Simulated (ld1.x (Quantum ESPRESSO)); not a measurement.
**A PAW potential for gallium, from input to tests**

Task: generate the file, and judge it by its errors in other configurations, its logarithmic derivatives, its ghosts and its cutoff.

Program: ld1.x (Quantum ESPRESSO) 7.5. Reference atom: PBE, scalar-relativistic, spherical and spin-unpolarised. All values are calculated.

## 1. Settings

The settings as typed:

- element: gallium (Ga, Z = 31)
- type: PAW
- frozen core: [Ar]
- valence charge: 13
- reference configuration: 3d10 4s1 4p0 (charge +2)
- partial waves: 4s (bound): rcut 1.40, rcutus 1.75 bohr; 4s channel at -1.45 Ry: rcut 1.40, rcutus 1.75 bohr; 4p (bound, empty): rcut 1.50, rcutus 1.70 bohr; 4p channel at -0.1 Ry: rcut 1.50, rcutus 1.70 bohr; 3d (bound): rcut 1.10, rcutus 1.35 bohr; 3d channel at -1.95 Ry: rcut 1.10, rcutus 1.35 bohr
- local potential: all-electron potential smoothed inside 1.10 bohr (lloc = -1)
- core correction: not asked for
- augmentation charge: PSQ, inside the norm-conserving radii

## 2. The generation run

Input file Ga.in:

```
 &input
   title='Ga', zed=31., rel=1, dft='PBE', iswitch=3,
   config='[Ar] 3d10 4s1 4p0',
   nld=3, rlderiv=1.90, eminld=-5.0, emaxld=5.0, deld=0.02
 /
 &inputp
   pseudotype=3, lpaw=.true., tm=.true., lloc=-1, rcloc=1.10,
   nlcc=.false.,
   which_augfun='PSQ', rmatch_augfun_nc=.true.,
   file_pseudopw='Ga.UPF', file_wfcaegen='ae.wfc', file_wfcncgen='nc.wfc', file_beta='beta', file_chi='chi', file_wfcusgen='us.wfc'
 /
6
4S  1  0   1.00   0.00  1.40  1.75  0.0
4S  1  0   0.00  -1.45  1.40  1.75  0.0
4P  2  1   0.00   0.00  1.50  1.70  0.0
4P  2  1   0.00  -0.10  1.50  1.70  0.0
3D  3  2  10.00   0.00  1.10  1.35  0.0
3D  3  2   0.00  -1.95  1.10  1.35  0.0
 &test
   configts(1)='3d10 4s1 4p0'
 /
```

Started as:

```console
$ ld1.x < Ga.in > Ga.out
```

Output in Ga.out (without the banner and most projector matrices):

```text
     Program LD1 v.7.5
     --------------------------- All-electron run ----------------------------

     Ga
     scalar relativistic calculation

     atomic number is 31.00
     dft =PBE   lsd =0 sic =0 latt =0  beta=0.20 tr2=1.0E-14
     Exchange-correlation= PBE
                           (   1   4   3   4   0   0   0)
     mesh =1205 r(mesh) = 101.09016 a.u. xmin = -7.00 dx = 0.01250
     1 Ry =  13.60569312 eV, c = 137.03599908

     n l     nl                  e(Ry)          e(Ha)          e(eV)
     1 0     1S 1( 2.00)      -753.4000      -376.7000    -10250.5296
     2 0     2S 1( 2.00)       -94.2652       -47.1326     -1282.5437
     2 1     2P 1( 6.00)       -82.2514       -41.1257     -1119.0870
     3 0     3S 1( 2.00)       -12.3815        -6.1907      -168.4586
     3 1     3P 1( 6.00)        -8.7607        -4.3804      -119.1957
     3 2     3D 1(10.00)        -2.8927        -1.4464       -39.3577
     4 0     4S 1( 1.00)        -1.9161        -0.9580       -26.0693
     4 1     4P 1( 0.00)        -1.3038        -0.6519       -17.7387

     final scf error:  4.6E-15 reached in  28 iterations

     Etot =   -3885.908206 Ry,   -1942.954103 Ha,  -52870.474560 eV

     Ekin =    3952.057652 Ry,    1976.028826 Ha,   53770.483615 eV
     Encl =   -9321.864574 Ry,   -4660.932287 Ha, -126830.428733 eV
     Eh   =    1633.918007 Ry,     816.959004 Ha,   22230.586997 eV
     Exc  =    -150.019291 Ry,     -75.009646 Ha,   -2041.116438 eV

     normalization and overlap integrals

     s(1S/1S) =  1.000000  <r> =   0.0486  <r2> =    0.0032  r(max) =   0.0319
     s(2S/2S) =  1.000000  <r> =   0.2178  <r2> =    0.0560  r(max) =   0.1833
     s(2P/2P) =  1.000000  <r> =   0.1907  <r2> =    0.0446  r(max) =   0.1464
     s(3S/3S) =  1.000000  <r> =   0.6519  <r2> =    0.4908  r(max) =   0.5647
     s(3P/3P) =  1.000000  <r> =   0.6791  <r2> =    0.5439  r(max) =   0.5647
     s(3D/3D) =  1.000000  <r> =   0.7980  <r2> =    0.8242  r(max) =   0.5305
     s(4S/4S) =  1.000000  <r> =   2.0767  <r2> =    4.9124  r(max) =   1.7834
     s(4P/4P) =  1.000000  <r> =   2.5182  <r2> =    7.2622  r(max) =   2.1244

     ------------------------ End of All-electron run ------------------------

     --------------------- Generating PAW atomic setup --------------------

      Generating local potential from pseudized AE potential:
      Matching radius rcloc =   1.1000

      Local pseudo, rcloc= 1.095 Estimated cut-off energy=    19.88 Ry

      Computing core charge for PAW:

       r > 0.31 : true rho core
       r < 0.31 : rho core = a sin(br)/r    a=  71.87  b=   7.87

      Integrated core pseudo-charge :  11.33
      Wfc-us  4S rcutus= 1.761  Estimated cut-off energy=    14.27 Ry
      Wfc-us  4S rcutus= 1.761  Estimated cut-off energy=    14.94 Ry
      Wfc-us  4P rcutus= 1.718  Estimated cut-off energy=    24.21 Ry
      Wfc-us  4P rcutus= 1.718  Estimated cut-off energy=    25.77 Ry
      Wfc-us  3D rcutus= 1.338  Estimated cut-off energy=    65.87 Ry
      Wfc-us  3D rcutus= 1.338  Estimated cut-off energy=    86.92 Ry

     Required augmentation: PSQ   radius:    1.750000

     Q pseudized with Bessel functions
     Expected ecutrho=     344.3775 due to l1=  2   l2=  2

     Estimated PAW energy = -275.750581 Ryd

     The PAW screened D coefficients
     1.73147     1.49881     0.00000     0.00000     0.00000     0.00000
     1.49881     1.29768     0.00000     0.00000     0.00000     0.00000
     0.00000     0.00000     0.40996     0.53858     0.00000     0.00000
     0.00000     0.00000     0.53858     0.70425     0.00000     0.00000
     0.00000     0.00000     0.00000     0.00000    -3.25885    -1.72906
     0.00000     0.00000     0.00000     0.00000    -1.72906    -0.93216

     The PAW descreened D coefficients (US)
     1.50642     1.26486     0.00000     0.00000     0.00000     0.00000
     1.26486     1.06178     0.00000     0.00000     0.00000     0.00000
     0.00000     0.00000     0.92551     1.05256     0.00000     0.00000
     0.00000     0.00000     1.05256     1.19220     0.00000     0.00000
     0.00000     0.00000     0.00000     0.00000     8.40582     5.10975
     0.00000     0.00000     0.00000     0.00000     5.10975     3.06059

     ------------------- End of pseudopotential generation -------------------

     [... the all-electron block is printed once more ...]


     Computing logarithmic derivative in   1.91034
     Computing logarithmic derivative in   1.91034
     Computing the partial wave expansion
     R is outside the sphere for l=    0 j= 0.00
     R is outside the sphere for l=    0 j= 0.00
     R is outside the sphere for l=    1 j= 0.00
     R is outside the sphere for l=    1 j= 0.00
     R is outside the sphere for l=    2 j= 0.00
     R is outside the sphere for l=    2 j= 0.00

     ---------------------- Testing the pseudopotential ----------------------

     Ga
     scalar relativistic calculation

     atomic number is 31.00   valence charge is 13.00
     dft = SLA  PW   PBX  PBC   lsd =0 sic =0 latt =0  beta=0.20 tr2=1.0E-14
     mesh =1205 r(mesh) = 101.09016 xmin = -7.00 dx = 0.01250

     n l     nl             e AE (Ry)        e PS (Ry)    De AE-PS (Ry)
     3 2     3D   1(10.00)       -2.89274       -2.89282        0.00008
     1 0     4S   1( 1.00)       -1.91606       -1.91612        0.00006
     2 1     4P   1( 0.00)       -1.30377       -1.30382        0.00005

     eps = 6.2E-16  iter =  7

     Etot =   -3885.908206 Ry,   -1942.954103 Ha,  -52870.474560 eV
     Etotps =  -275.750665 Ry,    -137.875333 Ha,   -3751.778932 eV

     Ekin =     266.766340 Ry,     133.383170 Ha,    3629.540960 eV
     Encl =    -520.509771 Ry,    -260.254886 Ha,   -7081.896213 eV
     Ehrt =     128.010603 Ry,      64.005301 Ha,    1741.672976 eV
     Ecxc =    -150.017837 Ry,     -75.008919 Ha,   -2041.096656 eV

     ---------------------- End of pseudopotential test ----------------------
```

It took 1.8 s on 1 thread of Neoverse-V2, shared host. (Generation and the later configuration tests together.)

Partial waves on a coarse radial grid (AE all-electron, PS pseudo):

| r (bohr) | 4p AE | 4p PS |
| --- | --- | --- |
| 0.088 | 0.1648 | 0.0021 |
| 0.175 | 0.1157 | 0.0083 |
| 0.262 | -0.0588 | 0.0186 |
| 0.350 | -0.2092 | 0.0336 |
| 0.438 | -0.2851 | 0.0530 |
| 0.525 | -0.2906 | 0.0769 |
| 0.612 | -0.2463 | 0.1053 |
| 0.700 | -0.1706 | 0.1387 |
| 0.788 | -0.0789 | 0.1765 |
| 0.875 | 0.0176 | 0.2178 |
| 0.962 | 0.1133 | 0.2623 |
| 1.050 | 0.2053 | 0.3099 |
| 1.138 | 0.2903 | 0.3591 |
| 1.225 | 0.3661 | 0.4081 |
| 1.312 | 0.4332 | 0.4564 |
| 1.400 | 0.4921 | 0.5031 |
| 1.487 | 0.5418 | 0.5459 |
| 1.575 | 0.5838 | 0.5848 |
| 1.662 | 0.6175 | 0.6176 |
| 1.750 | 0.6444 | 0.6444 |
| 1.838 | 0.6645 | 0.6645 |
| 1.925 | 0.6784 | 0.6784 |
| 2.012 | 0.6868 | 0.6868 |
| 2.100 | 0.6904 | 0.6904 |
| 2.188 | 0.6896 | 0.6896 |
| 2.275 | 0.6850 | 0.6850 |

(Continued in part 2 of 2.)
